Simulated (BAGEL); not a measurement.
# GaH2Br (SMILES [GaH2][Br]) at B3LYP/6-31G(d) (density fitting with qzvpp-jkfit, spherical functions)

Aim: the energy change on altering one bond length of GaH2Br at B3LYP/6-31G* (density fitting with qzvpp-jkfit, spherical functions), from 2 runs. 

Program for the calculation: BAGEL 1.2.2.

3 further runs of the same task are left out: 2 that didn't finish, 1 set aside as unsound or not needed.

### 1 Starting point

The species is GaH2Br (4 atoms), meant as a singlet with charge 0. As SMILES, `[GaH2][Br]`. The coordinates come from a PBE0-D4/def2-TZVP relaxation.

Bond lengths: Ga1–Br2 2.294 Å, Ga1–H3 1.557 Å, Ga1–H4 1.557 Å. Angles: Br2–Ga1–H3 115.4°, Br2–Ga1–H4 115.4°, H3–Ga1–H4 129.2°.

### 2 A single-point energy at B3LYP/6-31G(d) (density fitting with qzvpp-jkfit, spherical functions)

Contents of input.json:

```json
{ "bagel" : [

{
  "title" : "molecule",
  "basis" : "6-31gs.json",
  "df_basis" : "qzvpp-jkfit",
  "angstrom" : "true",
  "geometry" : [
    { "atom" : "Ga", "xyz" : [   -0.204200,    0.020100,   -0.098100 ] },
    { "atom" : "Br", "xyz" : [    1.883000,   -0.317000,    0.792600 ] },
    { "atom" : "H", "xyz" : [   -1.324000,   -0.909600,    0.453800 ] },
    { "atom" : "H", "xyz" : [   -0.299300,    1.146100,   -1.168600 ] }
  ]
},
{
  "title" : "ks",
  "xc_func" : "b3lyp"
},
{
  "title" : "print",
  "file" : "orbitals.molden",
  "orbitals" : "true"
}

]}
```

The basis set 6-31G* is read from a file made from the Basis Set Exchange's data (not shown).

Launch:

```
BAGEL_NUM_THREADS=1 BAGEL input.json > input.out
```

Log:

```text
* using 1 threads per process

  ===============================================================
  ===============================================================

  *** Geometry ***

  { "atom" : "Ga", "xyz" : [     -0.385882,      0.037983,     -0.185382 ] },
  { "atom" : "Br", "xyz" : [      3.558354,     -0.599043,      1.497797 ] },
  { "atom" : "H", "xyz" : [     -2.501997,     -1.718895,      0.857558 ] },
  { "atom" : "H", "xyz" : [     -0.565595,      2.165815,     -2.208334 ] },

  Number of auxiliary basis functions:      568

  Since a DF basis is specified, we compute 2- and 3-index integrals:
    o Being stored without compression. Storage requirement is 0.021 GB

  Number of basis functions:       68
  Number of electrons      :       68

    * METHOD: MOLECULE                             0.35

  *** Kohn-Sham DFT ***

    * Removing 5110 points whose weight is below 1.00e-10
    * Grid points: 54514

  === Nuclear Repulsion ===
   282.8276995302

       - DIIS with orbital gradients will be used.

  === KS iteration (b3lyp / 6-31gs.json) ===
      0      -4407.12528119          0.19913760           0.26
      1      -4165.89222945          0.41131090           0.22
      2      -4178.19393708          0.10699292           0.20
      3      -4045.66460899          0.17079558           0.21
      4      -4304.18115062          0.18941837           0.21
      5      -4462.91793276          0.19402221           0.21
      6      -4473.10464819          0.17299688           0.21
      7      -4473.96470311          0.17038283           0.22
      8      -4127.30619428          0.13738149           0.22
      9      -4321.27415704          0.25934895           0.22
     10      -4306.53356130          0.27920174           0.21
     11      -4303.71929798          0.27698789           0.21
     12      -4478.16426874          0.15780887           0.21
     13      -4472.36111955          0.21359216           0.21
     14      -4155.78035106          0.27557054           0.21
     15      -4492.50772031          0.08549598           0.21
     16      -4493.38471954          0.06550559           0.21
     17      -4499.26896931          0.02656696           0.21
     18      -4499.72853502          0.00404888           0.21
     19      -4499.73438101          0.00398183           0.22
     20      -4499.73865741          0.00082339           0.22
     21      -4499.73895034          0.00028893           0.22
     22      -4499.73900109          0.00007464           0.21
     23      -4499.73900437          0.00002048           0.21
     24      -4499.73900446          0.00000172           0.21
     25      -4499.73900446          0.00000033           0.22
     26      -4499.73900446          0.00000007           0.21
     27      -4499.73900446          0.00000007           0.21
     28      -4499.73900446          0.00000001           0.21
     29      -4499.73900446          0.00000000           0.22
    * SCF iteration converged.

    * Permanent dipole moment:
           (    0.675315,    -0.109028,     0.288130) a.u.

    * METHOD: KS                                   6.60

    * METHOD: PRINT                                0.01

  ===============================================================
```

It took 7.2 s on 1 thread of Arm Neoverse V1, shared host; peak memory 0.25 GiB.

### 3 The distorted shape, same level

Contents of dft.json:

```json
{ "bagel": [

{
  "title": "molecule",
  "basis": "6-31gs.json",
  "df_basis": "qzvpp-jkfit",
  "angstrom": true,
  "geometry": [
    { "atom": "Ga", "xyz": [   -0.175672,   -0.317676,    0.223028 ] },
    { "atom": "Br", "xyz": [    1.911528,   -0.654776,    1.113728 ] },
    { "atom": "H", "xyz": [   -1.295472,   -1.247376,    0.774928 ] },
    { "atom": "H", "xyz": [   -0.299300,    1.146100,   -1.168600 ] }
  ]
},
{ "title": "ks", "xc_func": "b3lyp" },
{ "title": "print", "file": "orbitals.molden", "orbitals": true }

]}
```

The basis set 6-31G* is read from a file made from the Basis Set Exchange's data (not shown).

Launch:

```
BAGEL_NUM_THREADS=1 BAGEL dft.json > dft.out
```

Log:

```text
* using 1 threads per process

  ===============================================================
  ===============================================================

  *** Geometry ***

  { "atom" : "Ga", "xyz" : [     -0.331972,     -0.600321,      0.421462 ] },
  { "atom" : "Br", "xyz" : [      3.612264,     -1.237347,      2.104641 ] },
  { "atom" : "H", "xyz" : [     -2.448087,     -2.357199,      1.464402 ] },
  { "atom" : "H", "xyz" : [     -0.565595,      2.165815,     -2.208334 ] },

  Number of auxiliary basis functions:      568

  Since a DF basis is specified, we compute 2- and 3-index integrals:
    o Being stored without compression. Storage requirement is 0.021 GB

  Number of basis functions:       68
  Number of electrons      :       68

    * METHOD: MOLECULE                             0.35

  *** Kohn-Sham DFT ***

    * Removing 4826 points whose weight is below 1.00e-10
    * Grid points: 54798

  === Nuclear Repulsion ===
   279.7928297766

       - DIIS with orbital gradients will be used.

  === KS iteration (b3lyp / 6-31gs.json) ===
      0      -4407.36655102          0.19882212           0.26
      1      -4165.91954593          0.41282377           0.22
      2      -4179.51027862          0.11293447           0.21
      3      -4047.39765891          0.16866955           0.21
      4      -4378.90510655          0.19996351           0.21
      5      -4466.56318055          0.19074846           0.21
      6      -4477.05320591          0.17182248           0.21
      7      -4478.35148357          0.16510569           0.21
      8      -4128.62388166          0.13844175           0.21
      9      -4313.14815716          0.28012091           0.20
     10      -4306.56159081          0.28043542           0.20
     11      -4307.82224876          0.27966983           0.20
     12      -4316.95021071          0.27670102           0.20
     13      -4122.28041026          0.21305585           0.21
     14      -4126.29373938          0.12450313           0.21
     15      -4300.27249005          0.20596102           0.21
     16      -4480.36474118          0.19034941           0.20
     17      -4472.72950842          0.17055348           0.20
     18      -4322.42669555          0.24951305           0.20
     19      -4313.64179393          0.27303840           0.20
     20      -4157.87504899          0.27366300           0.20
     21      -4498.92968133          0.03810749           0.20
     22      -4499.54712320          0.02099673           0.21
     23      -4499.68031608          0.01131385           0.20
     24      -4499.70773855          0.00153068           0.20
     25      -4499.70829330          0.00038169           0.20
     26      -4499.70837611          0.00008359           0.20
     27      -4499.70838081          0.00001063           0.20
     28      -4499.70838090          0.00000368           0.21
     29      -4499.70838091          0.00000076           0.20
     30      -4499.70838091          0.00000023           0.21
     31      -4499.70838091          0.00000007           0.21
     32      -4499.70838091          0.00000003           0.21
     33      -4499.70838091          0.00000001           0.21
    * SCF iteration converged.

    * Permanent dipole moment:
           (    0.611773,     0.131641,     0.047359) a.u.

    * METHOD: KS                                   7.23

    * METHOD: PRINT                                0.01

  ===============================================================
```

Run time: 7.8 s. Hardware: 1 thread of Arm Neoverse V1, shared host; peak memory 0.25 GiB.

### 4 Summary of results

At B3LYP/6-31G* (density fitting with qzvpp-jkfit, spherical functions):

| quantity | value |
| --- | --- |
| first shape: total energy | -4499.73900 Eh |
| first shape: dipole moment | 1.89 D |
| first shape: HOMO energy | -7.74 eV |
| first shape: LUMO energy | -2.18 eV |
| first shape: HOMO–LUMO gap | 5.56 eV |
| distorted shape: total energy | -4499.70838 Eh |
| distorted shape: dipole moment | 1.60 D |
| distorted shape: HOMO energy | -7.69 eV |
| distorted shape: LUMO energy | -2.25 eV |
| distorted shape: HOMO–LUMO gap | 5.44 eV |
| energy change with the Ga1–H4 bond stretched from 1.557 to 2.024 Å | 0.833 eV |

What this shows: With the Ga1–H4 bond stretched from 1.557 to 2.024 Å the energy rises by 0.83 eV (19.2 kcal/mol). The first shape isn't relaxed at this level, so the change isn't measured from a minimum.
